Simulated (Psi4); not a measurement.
**wB97M-V/def2-SVPD run of CuPH4 (Cu(PH3)H)**

What is the vertical ionisation energy of CuPH4 (Cu(PH3)H) at wB97M-V/def2-SVPD? 

Program for the calculation: Psi4 1.11.

## Step 1: The system as given

The species is CuPH4 (6 atoms), meant as a singlet with charge 0. As SMILES, `[H][Cu]<-[PH3]`. Geometry: a GFN2-xTB relaxation, a rough one for these elements and not checked as a minimum.

Bond lengths: Cu1–P2 2.233 Å, P2–H3 1.384 Å, P2–H4 1.384 Å, P2–H5 1.383 Å, Cu1–H6 1.489 Å. Angles: Cu1–P2–H3 121.5°, Cu1–P2–H4 121.4°, Cu1–P2–H5 122.2°, P2–Cu1–H6 179.7°, H3–P2–H4 94.9°, H3–P2–H5 95.0°, H4–P2–H5 94.9°.

## Step 2: A single-point energy at wB97M-V/def2-SVPD

Contents of cuh4p.py:

```python
import psi4

psi4.set_memory('1600 MB')
psi4.set_num_threads(1)
psi4.core.set_output_file('psi4.out', False)

geom = psi4.geometry("""
0 1
Cu     0.00459203     0.02186413    -3.03159314
P      0.00389284     0.00260782     1.18899678
H      1.44548931    -1.70583688     2.54718074
H     -2.18903985    -0.42286401     2.55101688
H      0.73943094     2.08238370     2.58994524
H     -0.00436527     0.02184523    -5.84554651
units bohr
symmetry c1
no_reorient
no_com
""")

psi4.set_options({
    'basis': 'def2-SVPD',
    'puream': True,
    'e_convergence': 1e-09,
    'd_convergence': 1e-08,
    'scf_type': 'pk',
    'dft_radial_points': 99,
    'dft_spherical_points': 590,
})

e = psi4.energy('wb97m-v')
print(f'total energy {e:.8f} hartree = {e * 27.211386:.5f} eV')
```

The run is started by

```sh
python cuh4p.py
```

psi4.out:

```text
[...]
  Running in c1 symmetry.
[...]
  Nuclear repulsion =  148.284566533657596
[...]
  Multiplicity = 1
[...]
  Nalpha       = 24
  Nbeta        = 24
[...]
    Number of basis functions: 90
[...]
   @RKS iter   1: -1981.28001194818239   -4.21446e-01   2.49941e-02 DIIS/ADIIS
[...]
   @RKS iter  14: -1983.79028836409339   -3.86535e-12   3.30906e-09 DIIS
[...]
    Orbital Energies [Eh]
    ---------------------
    Doubly Occupied:
       1A   -323.587360     2A    -77.416908     3A    -39.105298
       4A    -34.222900     5A    -34.219136     6A    -34.219126
       7A     -6.781099     8A     -4.898292     9A     -4.898292
      10A     -4.895034    11A     -4.455122    12A     -2.926136
      13A     -2.914825    14A     -2.914806    15A     -0.821361
      16A     -0.535605    17A     -0.535270    18A     -0.489636
      19A     -0.384252    20A     -0.384221    21A     -0.382114
      22A     -0.376365    23A     -0.376365    24A     -0.306041
[...]
  @RKS Final Energy: -1983.79028836409339
   => Energetics <=
    Nuclear Repulsion Energy =            148.2845665336575962
    One-Electron Energy =               -3055.5165845948713468
    Two-Electron Energy =                 995.1538847392330354
    DFT Exchange-Correlation Energy =     -71.9118786298185739
    Empirical Dispersion Energy =           0.0000000000000000
    VV10 Nonlocal Energy =                  0.1997235877057455
    Total Energy =                      -1983.7902883640936125
[...]
 Multipole Moments:
 ------------------------------------------------------------------------------------
     Multipole            Electronic (a.u.)      Nuclear  (a.u.)        Total (a.u.)
 ------------------------------------------------------------------------------------
 L = 1.  Multiply by 2.5417464519 to convert [e a0] to [Debye]
 Dipole X            :         -0.1795463            0.1830766            0.0035303
 Dipole Y            :         -0.6539627            0.6487051           -0.0052576
 Dipole Z            :         70.5190318          -68.2386530            2.2803788
 Magnitude           :                                                    2.2803876
[...]
```

The script printed:

```text
total energy -1983.79028836 hartree = -53981.68328 eV
```

Run time: 71 s. Hardware: 1 thread of Intel Xeon 6975P-C (Granite Rapids), shared host; peak memory 1 GiB.

## Step 3: The doublet cation at the same level

Contents of input.inp:

```
memory 1600 MB

molecule {
  1 2
  Cu     0.002430     0.011570    -1.604250
  P      0.002060     0.001380     0.629190
  H      0.764920    -0.902690     1.347910
  H     -1.158390    -0.223770     1.349940
  H      0.391290     1.101950     1.370540
  H     -0.002310     0.011560    -3.093330
  units angstrom
  symmetry c1
}

set globals {
  basis                def2-SVPD
  reference            uks
  puream               true
  e_convergence        1e-09
  d_convergence        1e-08
  scf_type             pk
  dft_radial_points    99
  dft_spherical_points 590
  maxiter              200
}

result = energy("wb97m-v")
```

The run is started by

```sh
psi4 input.inp input.out -n 1
```

input.out:

```text
[...]
  Running in c1 symmetry.
[...]
  Nuclear repulsion =  148.284566554973424
[...]
  Multiplicity = 2
[...]
  Nalpha       = 24
  Nbeta        = 23
[...]
    Number of basis functions: 90
[...]
   @UKS iter   1: -1980.63070548428800    2.27859e-01   2.52722e-02 DIIS/ADIIS
[...]
   @UKS iter  19: -1983.48199413810130   -8.41283e-12   8.33611e-09 DIIS
[...]
   @S^2 Observed:                7.520503110E-01
[...]
    Orbital Energies [Eh]
    ---------------------
    Alpha Occupied:
       1A   -323.903956     2A    -77.597430     3A    -39.425123
       4A    -34.549608     5A    -34.534112     6A    -34.534110
       7A     -6.963496     8A     -5.080270     9A     -5.080266
      10A     -5.078325    11A     -4.781997    12A     -3.266941
      13A     -3.235252    14A     -3.235245    15A     -1.000187
      16A     -0.772294    17A     -0.722826    18A     -0.722740
      19A     -0.692611    20A     -0.692585    21A     -0.691307
      22A     -0.691054    23A     -0.643578    24A     -0.623501
    Alpha Virtual:
      25A     -0.161172    26A     -0.160978    27A     -0.128989
[...]
  @UKS Final Energy: -1983.48199413810130
   => Energetics <=
    Nuclear Repulsion Energy =            148.2845665549734235
    One-Electron Energy =               -3042.8507307965769542
    Two-Electron Energy =                 982.6794725176433758
    DFT Exchange-Correlation Energy =     -71.7925943943594831
    Empirical Dispersion Energy =           0.0000000000000000
    VV10 Nonlocal Energy =                  0.1972919802181693
    Total Energy =                      -1983.4819941381015269
[...]
 Multipole Moments:
 ------------------------------------------------------------------------------------
     Multipole            Electronic (a.u.)      Nuclear  (a.u.)        Total (a.u.)
 ------------------------------------------------------------------------------------
 L = 1.  Multiply by 2.5417464519 to convert [e a0] to [Debye]
 Dipole X            :          0.0137324           -0.0134622            0.0002701
 Dipole Y            :          0.0503089           -0.0531562           -0.0028473
 Dipole Z            :         -5.6846219            6.3051960            0.6205742
 Magnitude           :                                                    0.6205807
[...]
```

Run time: 1.8 min. Hardware: 1 thread of Intel Xeon 6975P-C (Granite Rapids), shared host; peak memory 1 GiB.

## Step 4: Outcome

Level: wB97M-V/def2-SVPD.

| quantity | value |
| --- | --- |
| singlet CuPH4: total energy | -1983.79029 Eh |
| singlet CuPH4: dipole moment | 5.80 D |
| singlet CuPH4: HOMO energy | -8.33 eV |
| singlet CuPH4: LUMO energy | 0.85 eV |
| singlet CuPH4: HOMO–LUMO gap | 9.18 eV |
| doublet cation: total energy | -1983.48199 Eh |
| doublet cation: HOMO energy (highest over α and β) | -16.92 eV |
| doublet cation: LUMO energy (lowest over α and β) | -8.62 eV |
| doublet cation: ⟨S²⟩ | 0.752 |
| vertical ionisation energy (to the doublet cation) | 8.389 eV |

In words: Removing an electron at fixed nuclei costs 8.39 eV (809 kJ/mol). The negative HOMO energy of the first species, 8.33 eV, lies 0.06 eV below that difference.
